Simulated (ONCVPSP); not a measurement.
# Pseudopotential generation for Gd: ONCV, PBE

Task: generate the file, and judge it by its errors in other configurations, its logarithmic derivatives, its ghosts and its cutoff.

The numbers are computed with ONCVPSP 4.0.1.1 (patched build) (PBE, scalar-relativistic, spin-unpolarised reference atom).

### Step 1. The atom and the settings

Typed settings, in words:

- element: gadolinium (Gd, Z = 64)
- type: optimised norm-conserving Vanderbilt (ONCV)
- frozen core: [Kr] 4d10
- valence charge: 18
- reference configuration: 4f7 5s2 5p6 (charge +3)
- partial waves: 5s: rc 2.20 bohr, ncon 3, nbas 6, qcut 6.7 1/bohr, 2 projectors, debl 2.6 Ha; 5p: rc 1.70 bohr, ncon 4, nbas 8, qcut 5.1 1/bohr, 2 projectors, debl 1.1 Ha; d scattering state at 0.37 Ha: rc 1.90 bohr, ncon 4, nbas 8, qcut 5 1/bohr, 1 projector; 4f: rc 1.50 bohr, ncon 4, nbas 9, qcut 11.4 1/bohr, 3 projectors, debl 2.9 Ha
- local potential: polynomial inside 1.05 bohr (lpopt 5, dvloc0 6 Ha)
- core correction: not asked for

An earlier all-electron run gives the scale for the radii.

All-electron outer shells of the reference configuration (PBE, scalar-relativistic, ld1.x):

```json
{"shell": "5p", "level (eV)": "-51.84", "outermost node (bohr)": "0.70", "outermost maximum (bohr)": "1.35"}
{"shell": "4f", "level (eV)": "-33.70", "outermost node (bohr)": "–", "outermost maximum (bohr)": "0.56"}
{"shell": "5d", "level (eV)": "-24.69", "outermost node (bohr)": "0.79", "outermost maximum (bohr)": "1.81"}
{"shell": "6s", "level (eV)": "-22.53", "outermost node (bohr)": "1.56", "outermost maximum (bohr)": "2.87"}
{"shell": "6p", "level (eV)": "-17.14", "outermost node (bohr)": "1.81", "outermost maximum (bohr)": "3.37"}
```

### Step 2. The generation run

The input, Gd.dat:

```
# ATOM AND REFERENCE CONFIGURATION
# atsym  z   nc   nv     iexc    psfile
  Gd 64.00    9    3        4      upf
#
#   n    l    f
    1    0    2.00
    2    0    2.00
    2    1    6.00
    3    0    2.00
    3    1    6.00
    3    2   10.00
    4    0    2.00
    4    1    6.00
    4    2   10.00
    4    3    7.00
    5    0    2.00
    5    1    6.00
#
# PSEUDOPOTENTIAL AND OPTIMIZATION
# lmax
    3
#
#   l,   rc,      ep,       ncon, nbas, qcut
    0    2.20    0.00    3    6    6.70
    1    1.70    0.00    4    8    5.10
    2    1.90    0.37    4    8    5.00
    3    1.50    0.00    4    9   11.40
#
# LOCAL POTENTIAL
# lloc, lpopt,  rc(5),   dvloc0
    4    5    1.05    6.00
#
# VANDERBILT-KLEINMAN-BYLANDER PROJECTORs
# l, nproj, debl
    0    2    2.60
    1    2    1.10
    2    1    2.70
    3    3    2.90
#
# MODEL CORE CHARGE
# icmod, fcfact, rcfact
    0    0.00    0.00
#
# LOG DERIVATIVE ANALYSIS
# epsh1, epsh2, depsh
   -4.00    5.00    0.02
#
# OUTPUT GRID
# rlmax, drl
    6.00    0.01
#
# TEST CONFIGURATIONS
# ncnf
    4
# nvcnf
#   n    l    f
    5
    4    3    7.00
    5    0    2.00
    5    1    6.00
    5    2    1.00
    6    0    2.00
#
    5
    4    3    7.00
    5    0    2.00
    5    1    6.00
    5    2    1.00
    6    0    1.00
#
    4
    4    3    7.00
    5    0    2.00
    5    1    6.00
    5    2    1.00
#
    6
    4    3    7.00
    5    0    2.00
    5    1    6.00
    5    2    1.00
    6    0    1.00
    6    1    1.00
#
```

Started as:

```console
$ oncvpsp.x < Gd.dat > Gd.out
```

The output, Gd.out (without the consistency checks and plot data):

```text
ONCVPSP  (Optimized Norm-Conservinng Vanderbilt PSeudopotential)
scalar-relativistic version 4.0.1.1, modified

#   n    l    f        energy (Ha)
    1    0    2.00    -1.8422500E+03
    2    0    2.00    -3.0495189E+02
    2    1    6.00    -2.7145758E+02
    3    0    2.00    -6.8320498E+01
    3    1    6.00    -5.7946069E+01
    3    2   10.00    -4.4259347E+01
    4    0    2.00    -1.4496768E+01
    4    1    6.00    -1.1077870E+01
    4    2   10.00    -6.3498277E+00
    4    3    7.00    -1.2382899E+00
    5    0    2.00    -2.7444802E+00
    5    1    6.00    -1.9052325E+00

Reference configufation results
  iterations    24
  all-electron total energy (Ha)   -1.12697019D+04

Begin loop to  construct optimized pseudo wave functions
and semi-local pseudopoentials for all angular momenta

WARNING wellstate: moderately localized bound state found for n= 6 l=  0
WARNING scattering state with energy  0.05000000
WARNING will be used for the first projector

   Wellstate for l =  0  n =  7
     eigenvalue =   0.0500
     asymptotic potential =   0.5500
     half-point radius =  3.6225

Calculating optimized projector #   1

 for l=   0

    Fraction of norm inside rc  0.962830
    Optimizing pswf for qcut=   6.71 a_B^-1,  ecut=  22.49 Ha
    Residual kinetic energy error=  1.29D-07 Ha

    Energy error per electron        Cutoff
         Ha          eV             Ha
         0.01000     0.27211        9.42
         0.00100     0.02721       12.76
         0.00010     0.00272       15.44
         0.00001     0.00027       17.45

Calculating optimized projector #   2

 for l=   0

    Fraction of norm inside rc  0.086298
    Optimizing pswf for qcut=   6.71 a_B^-1,  ecut=  22.49 Ha
    Residual kinetic energy error=  3.09D-08 Ha

    Energy error per electron        Cutoff
         Ha          eV             Ha
         0.01000     0.27211        8.56
         0.00100     0.02721       12.84
         0.00010     0.00272       15.92
         0.00001     0.00027       18.24

WARNING wellstate: negative energy specified for n= 6 l=  1
WARNING scattering state with energy  0.25000000
WARNING will be used for the first projector

   Wellstate for l =  1  n =  7
     eigenvalue =   0.2500
     asymptotic potential =   0.7500
     half-point radius =  3.9683

Calculating optimized projector #   1

 for l=   1

    Fraction of norm inside rc  0.671431
    Optimizing pswf for qcut=   5.11 a_B^-1,  ecut=  13.06 Ha
    Residual kinetic energy error=  2.07D-03 Ha

    Energy error per electron        Cutoff
         Ha          eV             Ha
         0.01000     0.27211        6.96
         0.00100     0.02721       21.96
         0.00010     0.00272       66.30
         0.00001     0.00027       77.55

Calculating optimized projector #   2

 for l=   1

    Fraction of norm inside rc  0.044034
    Optimizing pswf for qcut=   5.11 a_B^-1,  ecut=  13.06 Ha
    Residual kinetic energy error=  1.02D-03 Ha

    Energy error per electron        Cutoff
         Ha          eV             Ha
         0.01000     0.27211        5.18
         0.00100     0.02721       13.14
         0.00010     0.00272       27.53
         0.00001     0.00027       66.31

WARNING wellstate: moderately localized bound state found for n= 5 l=  2
WARNING scattering state with energy  0.05000000
WARNING will be used for the first projector

   Wellstate for l =  2  n =  6
     eigenvalue =   0.0500
     asymptotic potential =   0.5500
     half-point radius =  3.0303

Calculating optimized projector #   1

 for l=   2

    Fraction of norm inside rc  0.122099
    Optimizing pswf for qcut=   5.00 a_B^-1,  ecut=  12.50 Ha
    Residual kinetic energy error=  1.92D-05 Ha

    Energy error per electron        Cutoff
         Ha          eV             Ha
         0.01000     0.27211        6.41
         0.00100     0.02721        8.71
         0.00010     0.00272       10.85
         0.00001     0.00027       23.44

   Wellstate for l =  3  n =  6
     eigenvalue =   1.6617
     asymptotic potential =   2.1617
     half-point radius =  2.8267

   Wellstate for l =  3  n =  7
     eigenvalue =   4.5617
     asymptotic potential =   5.0617
     half-point radius =  2.6668

Calculating optimized projector #   1

 for l=   3

    Fraction of norm inside rc  0.911309
    Optimizing pswf for qcut=  11.40 a_B^-1,  ecut=  64.93 Ha
    Residual kinetic energy error=  1.99D-05 Ha

    Energy error per electron        Cutoff
         Ha          eV             Ha
         0.01000     0.27211       49.91
         0.00100     0.02721       56.19
         0.00010     0.00272       61.41
         0.00001     0.00027       89.86

Calculating optimized projector #   2

 for l=   3

    Fraction of norm inside rc  0.074331
    Optimizing pswf for qcut=  11.40 a_B^-1,  ecut=  64.93 Ha
    Residual kinetic energy error=  6.77D-05 Ha

    Energy error per electron        Cutoff
         Ha          eV             Ha
         0.01000     0.27211       48.73
         0.00100     0.02721       56.95
         0.00010     0.00272       64.09
         0.00001     0.00027      145.11

Calculating optimized projector #   3

 for l=   3

    Fraction of norm inside rc  0.075158
    Optimizing pswf for qcut=  11.40 a_B^-1,  ecut=  64.93 Ha
    Residual kinetic energy error=  4.89D-04 Ha

    Energy error per electron        Cutoff
         Ha          eV             Ha
         0.01000     0.27211       54.39
         0.00100     0.02721       62.67
         0.00010     0.00272       85.33
         0.00001     0.00027      164.69

Construct Vanderbilt / Kleinmman-Bylander projectors

B matrix Hermiticity error, ll=   0
   1   2   -2.3978E-04

  Orthonormal projector coefficients  1.1137E+01  1.4107E+00

B matrix Hermiticity error, ll=   1
   1   2   -1.7927E-04

  Orthonormal projector coefficients  9.2691E+00  1.7866E+00

B matrix Hermiticity error, ll=   3
   1   2   -3.9482E-04
   1   3    5.7390E-04
   2   3    1.6311E-04

  Orthonormal projector coefficients -1.7042E+01 -9.6161E+00 -2.7121E+00

Pseudoatom total energy -105.282357

Diagnostic tests using Vanderbilt-Kleinman-Bylander pseudopotentials
  1 or more projectors used as specified by nproj input data

   l    rcore       rmatch      e in        delta e   norm test  slope test

   0   2.2047207   2.2716608  -2.7444802  -0.0000004   1.0001005   1.0000918
   0   2.2047207   2.2716608   0.0500000   0.0000250   1.0000978   1.0000978

   1   1.7046704   1.7564278  -1.9052325  -0.0000085   1.0000998   1.0001190
   1   1.7046704   1.7564278   0.2500000   0.0000061   1.0003761   1.0003761

   2   1.9098622   1.9678498   0.0500000   0.0000023   1.0000022   1.0000022

   3   1.5034286   1.5490760  -1.2382899  -0.0000015   1.0002779   1.0002847
   3   1.5034286   1.5490760   1.6617101   0.0001018   1.0003244   1.0003244
   3   1.5034286   1.5490760   4.5617101   0.0000593   1.0005018   1.0005018

 Testing for bound ghosts
   n   l    E NL Schr. Eq   E Basis Diag.   E Cutoff

   1   0       -2.744481       -2.744330     26.57

   2   1       -1.905241       -1.905149    104.10

   3   2       -0.913647       -0.911677     72.18

   4   3       -1.238291       -1.238102    270.55

 Testing for highly-localized positive-energy ghosts
       l    <radius>/rc     E Basis Diag.   E Cutoff

       0        0.166849       -1.130133     26.57  WARNING - GHOST(+)

       1        0.745507        5.669997    104.10  WARNING - GHOST(+)

Test configuration 0

   n   l     f        eae           eps        diff
   1   0  2.0000-1842.24999228
   2   0  2.0000 -304.95189397
   2   1  6.0000 -271.45758291
   3   0  2.0000  -68.32049806
   3   1  6.0000  -57.94606881
   3   2 10.0000  -44.25934706
   4   0  2.0000  -14.49676832
   4   1  6.0000  -11.07786951
   4   2 10.0000   -6.34982770
   4   3  7.0000   -1.23828992   -1.23829147   -1.54D-06
   5   0  2.0000   -2.74448018   -2.74448055   -3.72D-07
   5   1  6.0000   -1.90523253   -1.90524105   -8.52D-06

    Total energies and differences
      AE_ref= -1.12697019D+04  AE_tst= -1.12697019D+04  dif=  0.00D+00
      PS_ref= -1.05282357D+02  PS_tst= -1.05282357D+02  dif=  1.02D-11
      PSP excitation error= -1.02D-11

Test configuration 1

psatom: WARNING lschvkbb convergence error n,l,iter=   3   2  51
ea(ii),et,emin,emax -1.302120E-01 -1.171908E-01 -1.171908E-01 -1.171908E-01
run_config: WARNING for fully non-local PS atom, stg. 2
 WARNING no output for configuration 2

Test configuration 2

   n   l     f        eae           eps        diff
   1   0  2.0000-1841.55764028
   2   0  2.0000 -304.25927841
   2   1  6.0000 -270.76474124
   3   0  2.0000  -67.63334664
   3   1  6.0000  -57.25884306
   3   2 10.0000  -43.57134549
   4   0  2.0000  -13.80953925
   4   1  6.0000  -10.39020297
   4   2 10.0000   -5.66145858
   4   3  7.0000   -0.55235424   -0.54663591    5.72D-03
   5   0  2.0000   -2.06090639   -2.05834841    2.56D-03
   5   1  6.0000   -1.23463532   -1.23231589    2.32D-03
   5   2  1.0000   -0.30882791   -0.31269552   -3.87D-03
   6   0  1.0000   -0.34088189   -0.33901475    1.87D-03

    Total energies and differences
      AE_ref= -1.12697019D+04  AE_tst= -1.12708755D+04  dif= -1.17D+00
      PS_ref= -1.05282357D+02  PS_tst= -1.06460642D+02  dif= -1.18D+00
      PSP excitation error=  4.70D-03

Test configuration 3

   n   l     f        eae           eps        diff
   1   0  2.0000-1841.83372001
   2   0  2.0000 -304.53364645
   2   1  6.0000 -271.03922720
   3   0  2.0000  -67.90680933
   3   1  6.0000  -57.53232382
   3   2 10.0000  -43.84486862
   4   0  2.0000  -14.08317225
   4   1  6.0000  -10.66389317
   4   2 10.0000   -5.93516214
   4   3  7.0000   -0.82556784   -0.82591712   -3.49D-04
   5   0  2.0000   -2.33421192   -2.33483262   -6.21D-04
   5   1  6.0000   -1.50610298   -1.50567521    4.28D-04
   5   2  1.0000   -0.55777293   -0.56286093   -5.09D-03

    Total energies and differences
      AE_ref= -1.12697019D+04  AE_tst= -1.12704308D+04  dif= -7.29D-01
      PS_ref= -1.05282357D+02  PS_tst= -1.06017236D+02  dif= -7.35D-01
      PSP excitation error=  5.96D-03

Test configuration 4

psatom: WARNING lschvkbb convergence error n,l,iter=   3   1  52
ea(ii),et,emin,emax -8.529824E-02 -7.676841E-02 -7.676841E-02 -7.676841E-02
run_config: WARNING for fully non-local PS atom, stg. 2
 WARNING no output for configuration 5
```

It took 6 s on 1 thread of Neoverse-V2, shared host.

The projector energies used in the s channel were -2.744, 0.050 Ha; the program set a typed value aside. The projector energies used in the p channel were -1.905, 0.250 Ha; the program set a typed value aside. The projector energies used in the d channel were 0.050 Ha; the program set a typed value aside.

Partial waves on a coarse radial grid (AE all-electron, PS pseudo):

```tsv
r (bohr)	4f AE	4f PS	5p AE	5p PS
0.110	0.0998	0.0034	0.1020	0.0132
0.220	0.4621	0.0486	0.2436	0.0509
0.330	0.8157	0.2028	-0.2276	0.1098
0.440	1.0221	0.4888	-0.4794	0.1882
0.550	1.0887	0.8412	-0.3903	0.2849
0.660	1.0655	1.1359	-0.1162	0.3958
0.770	0.9960	1.2688	0.1993	0.5120
0.880	0.9075	1.2188	0.4778	0.6234
0.990	0.8152	1.0485	0.6897	0.7235
1.100	0.7261	0.8495	0.8316	0.8095
1.210	0.6436	0.6864	0.9117	0.8772
1.320	0.5685	0.5759	0.9417	0.9182
1.430	0.5010	0.5011	0.9341	0.9250
1.540	0.4407	0.4406	0.8997	0.8981
1.650	0.3872	0.3871	0.8475	0.8474
1.760	0.3399	0.3398	0.7846	0.7845
1.870	0.2980	0.2980	0.7164	0.7163
1.980	0.2612	0.2611	0.6469	0.6468
2.090	0.2288	0.2287	0.5787	0.5786
2.200	0.2004	0.2003	0.5138	0.5137
2.310	0.1754	0.1754	0.4532	0.4532
2.420	0.1536	0.1535	0.3977	0.3976
2.530	0.1344	0.1344	0.3473	0.3472
2.640	0.1177	0.1176	0.3020	0.3020
2.750	0.1030	0.1029	0.2617	0.2617
2.860	0.0901	0.0901	0.2261	0.2261
```

### Step 3. The configuration tests of the same run

2 tests gave no usable energy difference (4f7 5s2 5p6 5d1 6s2; 4f7 5s2 5p6 5d1 6s1 6p1).

The tests as a table, with energies relative to 4f7 5s2 5p6.

| valence configuration | charge | ΔE all-electron (eV) | error AE − PS (meV) |
| --- | --- | --- | --- |
| 4f7 5s2 5p6 5d1 6s1 | +1 | -31.935 | +128 |
| 4f7 5s2 5p6 5d1 | +2 | -19.835 | +162 |

### Step 4. Does it scatter like the atom?

Taken from the files of the generation run. The phase is arctan(r·R′/R) of the radial function R, unwrapped, with energies in Ha. A pole is an energy at which the radial function vanishes at the test radius. The pseudo phase is shifted by a multiple of π to meet the all-electron one at the reference energy. Levels narrower than the energy grid can be missing from the poles. The last column is the largest difference on the grid between −0.5 and +0.5 Ha.

| channel | radius (bohr) | reference (Ha) | poles AE | poles PS | window around the reference with phases within 0.05 rad (Ha) | largest difference near zero (rad) |
| --- | --- | --- | --- | --- | --- | --- |
| s | 2.23 | -2.74 | -2.54, 2.70 | -2.54, -1.12, 2.69 | below -1.2 | 3.142 |
| p | 1.73 | -1.91 | -0.26 | -0.26 | below 3.0 | 0.000 |
| d | 1.93 | 0.05 | 0.87 | 0.84 | -1.3 to 2.0 | 0.002 |
| f | 1.52 | -1.24 | -0.89 | -0.89 | the whole range | 0.000 |

Phases (rad) along the scan:

```tsv
E (Ha)	s AE	s PS	p AE	p PS
-3.98	1.256	1.255	1.037	1.036
-3.50	1.125	1.124	0.839	0.838
-3.02	0.021	0.020	0.389	0.388
-2.54	-1.571	-1.571	-0.454	-0.454
-2.06	-1.759	-1.759	-1.047	-1.047
-1.58	-1.891	-1.892	-1.306	-1.306
-1.10	-2.091	-5.208	-1.439	-1.439
-0.62	-2.595	-5.734	-1.523	-1.523
-0.14	-3.692	-6.833	-1.585	-1.585
0.34	-4.264	-7.406	-1.637	-1.637
0.82	-4.469	-7.611	-1.687	-1.687
1.30	-4.570	-7.712	-1.742	-1.743
1.78	-4.633	-7.774	-1.811	-1.813
2.26	-4.678	-7.820	-1.910	-1.916
2.74	-4.715	-7.857	-2.078	-2.102
3.22	-4.750	-7.893	-2.432	-2.543
3.70	-4.786	-7.931	-3.192	-3.501
4.18	-4.830	-7.978	-3.913	-4.155
4.66	-4.893	-8.051	-4.238	-4.420
```

### Step 5. Convergence and ghost test

Read off the output, the cutoffs (Ha) at which the residual kinetic energy of the hardest occupied pseudo-wave falls to 1 and 0.1 mHa per electron: 56 Ha and 66 Ha.

The program's own ghost test: no bound ghost flagged; GHOST(+) flagged for s at -30.8 eV, p at 154.3 eV.

Cutoff (Ha) at which the first wave of each channel reaches a given error (Ha per electron):

```tsv
error	s	p	d	f
1.0e-02	9.4	7.0	6.4	49.9
3.2e-03	11.2	11.9	7.6	53.2
1.0e-03	12.8	22.0	8.7	56.2
3.2e-04	14.1	56.3	9.7	58.7
1.0e-04	15.4	66.3	10.9	61.4
3.2e-05	16.4	72.1	12.0	64.5
1.0e-05	17.5	77.6	23.4	89.9
```

### Step 6. Results

```
                                                quantity                                                                     value
  cutoffs for 1 and 0.1 mHa per electron, occupied waves                                                           56 Ha and 66 Ha
                                            bound ghosts  none below the valence levels; a pole at negative energy in s is suspect
                                          GHOST(+) flags                                                  s at -31 eV, p at 154 eV
                            largest test error (AE − PS)                          +162 meV, for 4f7 5s2 5p6 5d1 (2 tests unsolved)
largest phase difference near zero energy, channels read                                                                 3.142 rad
                 projector energies reset by the program                     s: -2.744, 0.050 Ha; p: -1.905, 0.250 Ha; d: 0.050 Ha
```

By total energies transferability is poor: the largest error is 162 meV on 19.8 eV, for 4f7 5s2 5p6 5d1. Of the tests 2 gave no usable energy difference, which is a warning in itself. It counts as hard, with 56 Ha needed at the looser tolerance. At the looser tolerance the 4f wave is the slowest; 5p needs 22 Ha. The ghost test, which looks below the valence levels, finds nothing, but the pseudo curve has an extra pole at negative energy (s at -1.12 Ha): a spurious bound state among the atom's levels is likely, and the file can't be cleared. Near zero energy the largest phase difference among the channels read is 3.14 rad, in the s channel (at the energies tabulated). A step near π is an extra or missing state, not a misfit of shape. The pseudo curves have a pole with no partner nearby in the atom's: s at -1.12 Ha. The program also flags highly localised states, GHOST(+) (s, p). These are tests on the free atom; a crystal test is still owed.
